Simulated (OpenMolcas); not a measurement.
# [CrN3H9F3]− (SMILES [NH3]->[Cr-](<-[NH3])(<-[NH3])([F])([F])[F]), step by step, part 2 of 3

OpenMolcas 26.06.

## Step 4: The vertical excitations at SC-NEVPT2(4,5)/ANO-RCC-VDZP (DKH2, RICD fitting, pt2 variant QD-SC-NEVPT2, 10 states averaged) (run 5)

The input, step5.inp:

```
* CrF3H9N3 NEVPT2

&GATEWAY
 COORD
 16
 bohr
 Cr     0.68566823     0.69677982     0.67861955
 F      0.04078029     0.06661285     4.52982470
 N      1.05671595     1.05439159    -3.59023397
 H      2.94742473     0.77783017    -3.48682816
 H      0.76741778     2.94404212    -3.50185148
 H      0.38132783     0.36288411    -5.24009716
 F      4.53749699     0.06787896     0.01955867
 N     -3.58662460     1.05779310     1.07980840
 H     -3.45538312     2.94774599     0.80668629
 H     -3.50079323     0.76588710     2.96828731
 H     -5.24877100     0.41197919     0.38958594
 F     -0.00077479     4.53609859    -0.00158737
 N      1.10601891    -3.56566753     1.10004737
 H      2.99519701    -3.43327332     0.82781343
 H      0.46332305    -5.23794287     0.43335199
 H      0.81101376    -3.45302096     2.98707119
 BASIS = ANO-RCC-VDZP
 GROUP = NoSym
 RICD

&SEWARD

&RASSCF
 FILEORB = $CurrDir/step2.RasOrb
 SPIN = 3
 NACTEL = 4 0 0
 INACTIVE = 39
 RAS2 = 5
 CIROOT = 10 10 1
 ORBLISTING = Nothing
 ORBAPPEAR = Compact

&CASPT2
 SC-NEVPT2
 MULTISTATE = all

&RASSI
 NROFJOBIPHS = 1 all
 IPHNAMES
 JOBMIX
 EJOB
```

The run is started by

```
export MOLCAS_MEM=1860
pymolcas step5.inp > step5.log
```

What it wrote:

```text
--- Start Module: gateway ---

                                              &GATEWAY

                       available to each process: 1.9 GB of memory, 1 thread

++    Symmetry information:
      ---------------------

                    Character Table for C1

                             E
                    a        1  x, y, xy, Rz, z, xz, Ry, yz, Rx, I
--

++    Basis set information:
      ----------------------

      Basis set label: CR.ANO-RCC...5S4P2D1F.

      Electronic valence basis set:
      ------------------
      Associated Effective Charge  24.000000 au
      Associated Actual Charge     24.000000 au
      Nuclear Model: Point charge

      Shell  nPrim  nBasis  Cartesian Spherical Contaminant
         s      21       5        X
         p      15       4        X
         d      10       2                 X
         f       6       1                 X

      Basis set label: F.ANO-RCC...3S2P1D.

      Electronic valence basis set:
      ------------------
      Associated Effective Charge   9.000000 au
      Associated Actual Charge      9.000000 au
      Nuclear Model: Point charge

      Shell  nPrim  nBasis  Cartesian Spherical Contaminant
         s      14       3        X
         p       9       2        X
         d       4       1                 X

      Basis set label: N.ANO-RCC...3S2P1D.

      Electronic valence basis set:
      ------------------
      Associated Effective Charge   7.000000 au
      Associated Actual Charge      7.000000 au
      Nuclear Model: Point charge

      Shell  nPrim  nBasis  Cartesian Spherical Contaminant
         s      14       3        X
         p       9       2        X
         d       4       1                 X

      Basis set label: H.ANO-RCC...2S1P.

      Electronic valence basis set:
      ------------------
      Associated Effective Charge   1.000000 au
      Associated Actual Charge      1.000000 au
      Nuclear Model: Point charge

      Shell  nPrim  nBasis  Cartesian Spherical Contaminant
         s       8       2        X
         p       4       1        X

      Basis set label: F.ANO-RCC...3S2P1D.

      Electronic valence basis set:
      ------------------
      Associated Effective Charge   9.000000 au
      Associated Actual Charge      9.000000 au
      Nuclear Model: Point charge

      Shell  nPrim  nBasis  Cartesian Spherical Contaminant
         s      14       3        X
         p       9       2        X
         d       4       1                 X

      Basis set label: N.ANO-RCC...3S2P1D.

      Electronic valence basis set:
      ------------------
      Associated Effective Charge   7.000000 au
      Associated Actual Charge      7.000000 au
      Nuclear Model: Point charge

      Shell  nPrim  nBasis  Cartesian Spherical Contaminant
         s      14       3        X
         p       9       2        X
         d       4       1                 X

      Basis set label: H.ANO-RCC...2S1P.

      Electronic valence basis set:
      ------------------
      Associated Effective Charge   1.000000 au
      Associated Actual Charge      1.000000 au
      Nuclear Model: Point charge

      Shell  nPrim  nBasis  Cartesian Spherical Contaminant
         s       8       2        X
         p       4       1        X

      Basis set label: F.ANO-RCC...3S2P1D.

      Electronic valence basis set:
      ------------------
      Associated Effective Charge   9.000000 au
      Associated Actual Charge      9.000000 au
      Nuclear Model: Point charge

      Shell  nPrim  nBasis  Cartesian Spherical Contaminant
         s      14       3        X
         p       9       2        X
         d       4       1                 X

      Basis set label: N.ANO-RCC...3S2P1D.

      Electronic valence basis set:
      ------------------
      Associated Effective Charge   7.000000 au
      Associated Actual Charge      7.000000 au
      Nuclear Model: Point charge

      Shell  nPrim  nBasis  Cartesian Spherical Contaminant
         s      14       3        X
         p       9       2        X
         d       4       1                 X

      Basis set label: H.ANO-RCC...2S1P.

      Electronic valence basis set:
      ------------------
      Associated Effective Charge   1.000000 au
      Associated Actual Charge      1.000000 au
      Nuclear Model: Point charge

      Shell  nPrim  nBasis  Cartesian Spherical Contaminant
         s       8       2        X
         p       4       1        X
--

++    Molecular structure info:
      -------------------------

                    ************************************************
                    **** Cartesian Coordinates / bohr, angstrom ****
                    ************************************************

     Center  Label                x              y              z                     x              y              z
        1      CR1              0.685668       0.696780       0.678620              0.362840       0.368720       0.359110
        2      F2               0.040780       0.066613       4.529825              0.021580       0.035250       2.397080
        3      N3               1.056716       1.054392      -3.590234              0.559190       0.557960      -1.899870
[... 12 lines of this table left out ...]
       16      H16              0.811014      -3.453021       2.987071              0.429170      -1.827260       1.580690

                    *************************************************
                    **** InterNuclear Distances / bohr, angstrom ****
                    *************************************************

[... 118 lines left out ...]
      weights                                0.100 0.100 0.100 0.100 0.100 0.100 0.100 0.100 0.100 0.100
[... 48 lines left out ...]
      printout of CI-coefficients larger than  0.05 for root  1
[... 9 lines left out ...]
      energy=   -1517.242744
[... 9 lines left out ...]
      conf/sym  11111     Coeff  Weight
[... 15 lines left out ...]
      printout of CI-coefficients larger than  0.05 for root  5
[... 9 lines left out ...]
      energy=   -1517.211320
[... 9 lines left out ...]
      conf/sym  11111     Coeff  Weight
[... 15 lines left out ...]
      printout of CI-coefficients larger than  0.05 for root  9
[... 9 lines left out ...]
      energy=   -1517.206283
[... 13 lines left out ...]
      Natural orbitals and occupation numbers for root  3
[... 11 lines left out ...]
      Natural orbitals and occupation numbers for root  7
[... 12 lines left out ...]
      *                                                    Final results                                                     *
[... 19 lines left out ...]
::    RASSCF root number  1 Total energy:  -1517.24307272
[... 3 lines left out ...]
::    RASSCF root number  5 Total energy:  -1517.21404680
[... 3 lines left out ...]
::    RASSCF root number  9 Total energy:  -1517.20829854
[... 128 lines left out ...]
      Von Neumann Entropy (Root   2) =  1.37536
[... 253 lines left out ...]
      Von Neumann Entropy (Root   4) =  2.35598
[... 255 lines left out ...]
      Von Neumann Entropy (Root   6) =  2.18586
[... 258 lines left out ...]
      Von Neumann Entropy (Root   8) =  2.29584
[... 253 lines left out ...]
      Von Neumann Entropy (Root  10) =  2.41572
[... 129 lines left out ...]
      Natural orbitals for root   3 are written to the RASORB.3 file
[... 3 lines left out ...]
      Natural orbitals for root   7 are written to the RASORB.7 file
[... 3 lines left out ...]
      Spin density orbitals for root   1 are written to the SPDORB.1 file
[... 3 lines left out ...]
      Spin density orbitals for root   5 are written to the SPDORB.5 file
[... 3 lines left out ...]
      Spin density orbitals for root   9 are written to the SPDORB.9 file
[... 94 lines left out ...]
  FINAL PC-NEVPT2 RESULT:
[... 13 lines left out ...]
  FINAL SC-NEVPT2 RESULT:
[... 25 lines left out ...]
 Compute H0 matrices for state    2
[... 22 lines left out ...]
      Reference weight:           0.71259
[... 13 lines left out ...]
      Reference weight:           0.71262
[... 39 lines left out ...]
      Total energy:           -1518.7973153564
[... 13 lines left out ...]
      Total energy:           -1518.7972894320
[... 38 lines left out ...]
      Reference energy:       -1517.2141654683
[... 13 lines left out ...]
      Reference energy:       -1517.2141654683
[... 39 lines left out ...]
  FINAL PC-NEVPT2 RESULT:
[... 13 lines left out ...]
  FINAL SC-NEVPT2 RESULT:
[... 25 lines left out ...]
 Compute H0 matrices for state    6
[... 22 lines left out ...]
      Reference weight:           0.71385
[... 13 lines left out ...]
      Reference weight:           0.71387
[... 39 lines left out ...]
      Total energy:           -1518.7636184541
[... 13 lines left out ...]
      Total energy:           -1518.7635923966
[... 38 lines left out ...]
      Reference energy:       -1517.2098900232
[... 13 lines left out ...]
      Reference energy:       -1517.2098900232
[... 39 lines left out ...]
  FINAL PC-NEVPT2 RESULT:
[... 13 lines left out ...]
  FINAL SC-NEVPT2 RESULT:
[... 25 lines left out ...]
 Compute H0 matrices for state   10
[... 22 lines left out ...]
      Reference weight:           0.71398
[... 13 lines left out ...]
      Reference weight:           0.71401
[... 16 lines left out ...]
::    SC-NEVPT2 Root  4     Total energy:  -1518.76568249
[... 3 lines left out ...]
::    SC-NEVPT2 Root  8     Total energy:  -1518.76203626
[... 29 lines left out ...]
::    QD-PC-NEVPT2 Root  2     Total energy:  -1518.79756676
[... 3 lines left out ...]
::    QD-PC-NEVPT2 Root  6     Total energy:  -1518.76368165
[... 3 lines left out ...]
::    QD-PC-NEVPT2 Root 10     Total energy:  -1518.75852987
[... 31 lines left out ...]
::    QD-SC-NEVPT2 Root  4     Total energy:  -1518.76569226
[... 3 lines left out ...]
::    QD-SC-NEVPT2 Root  8     Total energy:  -1518.76200872
[... 37 lines left out ...]
        Conf  SGUGA info        Occupation    Coefficient         Weight
[... 51 lines left out ...]
        Conf  SGUGA info        Occupation    Coefficient         Weight
[... 51 lines left out ...]
        Conf  SGUGA info        Occupation    Coefficient         Weight
[... 32 lines left out ...]
  MAX RAS1 HOLES:             0
  MAX RAS3 ELECTRONS:         0
  NR OF CONFIG:              45
 ###############################################################################
 ###    WARNING: EJOB used when HEFF is available, possible                  ###
 ###    extra interaction between states is ignored!                         ###
 ###############################################################################

   The following data are common to all the states:
   ------------------------------------------------
   (note: frozen counts as inactive, deleted as secondary)

      Nr of irreps: 1

                 Total     No./Irrep
      Irrep                  1
                             a

      INACTIVE      39      39
      ACTIVE         5       5
      SECONDARY    119     119
      BASIS        163     163

      RAS1           0       0
      RAS2           5       5
      RAS3           0       0

        MATRIX ELEMENTS WILL BE COMPUTED FOR THE FOLLOWING ONE-ELECTRON OPERATORS, UNLESS ZERO BY SYMMETRY.
   (Herm=Hermitian, Anti=Antihermitian, Sing=Singlet operator, Trip=Triplet operator)
     MLTPL  0   1 (HERMSING)     MLTPL  1   1 (HERMSING)     MLTPL  1   2 (HERMSING)
     MLTPL  1   3 (HERMSING)     MLTPL  2   1 (HERMSING)     MLTPL  2   2 (HERMSING)
     MLTPL  2   3 (HERMSING)     MLTPL  2   4 (HERMSING)     MLTPL  2   5 (HERMSING)
     MLTPL  2   6 (HERMSING)     VELOCITY   1 (ANTISING)     VELOCITY   2 (ANTISING)
     VELOCITY   3 (ANTISING)     ANGMOM     1 (ANTISING)     ANGMOM     2 (ANTISING)
     ANGMOM     3 (ANTISING)     MLTPV  2   1 (ANTISING)     MLTPV  2   2 (ANTISING)
     MLTPV  2   3 (ANTISING)     MLTPV  2   4 (ANTISING)     MLTPV  2   5 (ANTISING)
     MLTPV  2   6 (ANTISING)

       EIGENSTATES OF A SPIN-FREE HAMILTONIAN WILL BE COMPUTED BASED ON:

  a Hamiltonian matrix assumed to be diagonal with energies read from the wavefunction file(s).

  Nr of states:                   10

   State:        1   2   3   4   5   6   7   8   9  10
  JobIph:        1   1   1   1   1   1   1   1   1   1
 Root nr:        1   2   3   4   5   6   7   8   9  10

  HAMILTONIAN MATRIX FOR THE ORIGINAL STATES:

  Diagonal, with energies
  -1518.79796346  -1518.79754239  -1518.79729812  -1518.76569226  -1518.76563579
  -1518.76365717  -1518.76356574  -1518.76200872  -1518.76084082  -1518.75850495

      OVERLAP MATRIX FOR THE ORIGINAL STATES:

  Diagonal, with elements
      1.00000000      1.00000000      1.00000000      1.00000000      1.00000000
      1.00000000      1.00000000      1.00000000      1.00000000      1.00000000

::    RASSI State    1     Total energy:   -1518.79796346264084
::    RASSI State    2     Total energy:   -1518.79754238501437
::    RASSI State    3     Total energy:   -1518.79729811920924
::    RASSI State    4     Total energy:   -1518.76569225809226
::    RASSI State    5     Total energy:   -1518.76563578579862
::    RASSI State    6     Total energy:   -1518.76365716979490
::    RASSI State    7     Total energy:   -1518.76356574422971
::    RASSI State    8     Total energy:   -1518.76200871795845
::    RASSI State    9     Total energy:   -1518.76084082325724
::    RASSI State   10     Total energy:   -1518.75850494629685

      ****************************************************************************************************
      *                                         Spin-free section                                        *
      *                 Note: index according to input order, order according to energy.                 *
      ****************************************************************************************************

  SPIN-FREE ENERGIES:
  (Shifted by EMIN (a.u.) =      -1518.7979634626)

 SF State       Relative EMIN(au)   Rel lowest level(eV)    D:o, cm**(-1)

     1             0.0000000000        0.0000000000              0.0000
     2             0.0004210776        0.0114581059             92.4159
     3             0.0006653434        0.0181049171            146.0260
[... 6 lines of this table left out ...]
    10             0.0394585163        1.0737209289           8660.1433

++ Dipole transition strengths (spin-free states):
   -----------------------------------------------
     for osc. strength at least  1.00000000E-05

  ( Max oscillator strength is only    2.6942976480367427E-006 )
--

++ Velocity transition strengths (spin-free states):
   -------------------------------------------------
     for osc. strength at least  1.00000000E-05

      From   To        Osc. strength     Einstein coefficients Ax, Ay, Az (sec-1)    Total A (sec-1)
     -----------------------------------------------------------------------------------------------
         1    2       1.45510891E-04  4.78558074E-01  3.44352983E-01  6.04348372E-03  8.28954541E-01
         1    3       9.61026955E-05  1.59523203E-01  3.83911833E-01  8.23469546E-01  1.36690458E+00
         2    4       5.64569118E-05  8.04577059E+01  1.63122486E+02  1.59655756E+03  1.84013776E+03
[... 7 lines of this table left out ...]
         8   10       1.58448691E-05  6.90197631E-01  1.84823679E+00  3.71143768E+00  6.24987210E+00
     -----------------------------------------------------------------------------------------------
--

++ Length and velocity gauge comparison (spin-free states):
   --------------------------------------------------------

 --------------------------------------------------
 A comparison between the dipole oscillator strengths in
 length and velocity gauge will be performed

     All dipole oscillator differences above the tolerance of   1.00000000E-01  will be printed

 Due to basis set deficiency these oscillator may be problematic

 The tolerance is defined as ABS(1-O_l/O_v)
 O_l : dipole oscillator strength in length gauge
 O_p : dipole oscillator strength in velocity gauge
 --------------------------------------------------

  Problematic transitions have been found

      From   To       Difference (%) Osc. st. (len.) Osc. st. (vel.)
     ---------------------------------------------------------------
         1    2      --------------- below threshold  1.45510891E-04
         1    3      --------------- below threshold  9.61026955E-05
         2    4      --------------- below threshold  5.64569118E-05
         2    5      --------------- below threshold  2.08169565E-05
         3    4      --------------- below threshold  1.73898424E-05
         3    5      --------------- below threshold  6.16440284E-05
         3   10      --------------- below threshold  1.43298104E-05
         4    6      --------------- below threshold  2.63805291E-05
         5    7      --------------- below threshold  1.96018851E-05
         7   10      --------------- below threshold  1.34204228E-05
         8   10      --------------- below threshold  1.58448691E-05
     ---------------------------------------------------------------

 Number of problematic transitions =                    11

--

 Electric-dipole - electric-octupole not included
 Electric-dipole - magnetic-quadrupole not included

      ****************************************************************************************************
      *                                    Special properties section                                    *
      ****************************************************************************************************

--- Stop Module: rassi /rc=_RC_ALL_IS_WELL_ ---
--- Module rassi spent 1 second ---

.##################.
.# Happy landing! #.
.##################.

    Timing: Wall=120.35 User=110.18 System=9.99
```

Wall time 2 min (1 thread of AMD EPYC 7R43 (Zen 3), shared host); peak memory 0.33 GiB.

The roots found:

| excited state | energy (eV) | strength |
| --- | --- | --- |
| 1 | 0.011 | 0.0000 |
| 2 | 0.018 | 0.0000 |
| 3 | 0.878 | 0.0000 |
| 4 | 0.880 | 0.0000 |
| 5 | 0.934 | 0.0000 |
| 6 | 0.936 | 0.0000 |
| 7 | 0.978 | 0.0000 |
| 8 | 1.010 | 0.0000 |
| 9 | 1.074 | 0.0000 |

Runs 6 to 11 aren't shown in full; the table further down has their settings and results.

## Step 5: The energy at SC-NEVPT2(4,5)/ANO-RCC-VDZP (DKH2, RICD fitting, pt2 variant SC-NEVPT2) (run 12)

The input, step12.inp:

```
* CrF3H9N3 NEVPT2

&GATEWAY
 Coord
 16
 bohr
 Cr     0.68566823     0.69677982     0.67861955
 F      0.04078029     0.06661285     4.52982470
 N      1.05671595     1.05439159    -3.59023397
 H      2.94742473     0.77783017    -3.48682816
 H      0.76741778     2.94404212    -3.50185148
 H      0.38132783     0.36288411    -5.24009716
 F      4.53749699     0.06787896     0.01955867
 N     -3.58662460     1.05779310     1.07980840
 H     -3.45538312     2.94774599     0.80668629
 H     -3.50079323     0.76588710     2.96828731
 H     -5.24877100     0.41197919     0.38958594
 F     -0.00077479     4.53609859    -0.00158737
 N      1.10601891    -3.56566753     1.10004737
 H      2.99519701    -3.43327332     0.82781343
 H      0.46332305    -5.23794287     0.43335199
 H      0.81101376    -3.45302096     2.98707119
 Basis
 ANO-RCC-VDZP
 Group
 NoSym
 RICD

&SEWARD

&RASSCF
 FileOrb
 $CurrDir/step2.RasOrb
 Spin
 3
 Nactel
 4 0 0
 Inactive
 39
 Ras2
 5
 OrbListing
 Nothing
 OrbAppear
 Compact

&CASPT2
 SC-NEVPT2
```

The run is started by

```
export MOLCAS_MEM=1860
pymolcas step12.inp > step12.log
```

What it wrote, cut to the lines that bear on the results:

```text
--- Start Module: gateway ---
[...]
      Basis functions          163
[...]
      Number of active orbitals                  5
[...]
      Spin quantum number                      1.0
[...]
      Active orbitals                            5
[...]
      Number of CSFs                            45
[...]
      Number of root(s) required                 1
[...]
      Convergence after 69 iterations
[...]
      printout of CI-coefficients larger than  0.05 for root  1
      energy=   -1517.252277
      conf/sym  11111     Coeff  Weight
             2  u2u00   0.97633 0.95322
            19  0u20u  -0.12447 0.01549
            32  u0u20   0.05917 0.00350
            35  u0u02   0.15678 0.02458
      Natural orbitals and occupation numbers for root  1
      sym 1:   0.986374   1.925148   1.013589   0.007466   0.067423
      ************************************************************************************************************************
      *                                                    Final results                                                     *
[...]
::    RASSCF root number  1 Total energy:  -1517.25227681
[...]
      E2 (Variational):          -1.5433810638
[...]
::    SC-NEVPT2 Root  1     Total energy:  -1518.79436788
[...]
```

Run time: 2.4 min. Hardware: 1 thread of AMD EPYC 7R43 (Zen 3), shared host; peak memory 0.28 GiB.

(Part 2 of 3 ends here.)
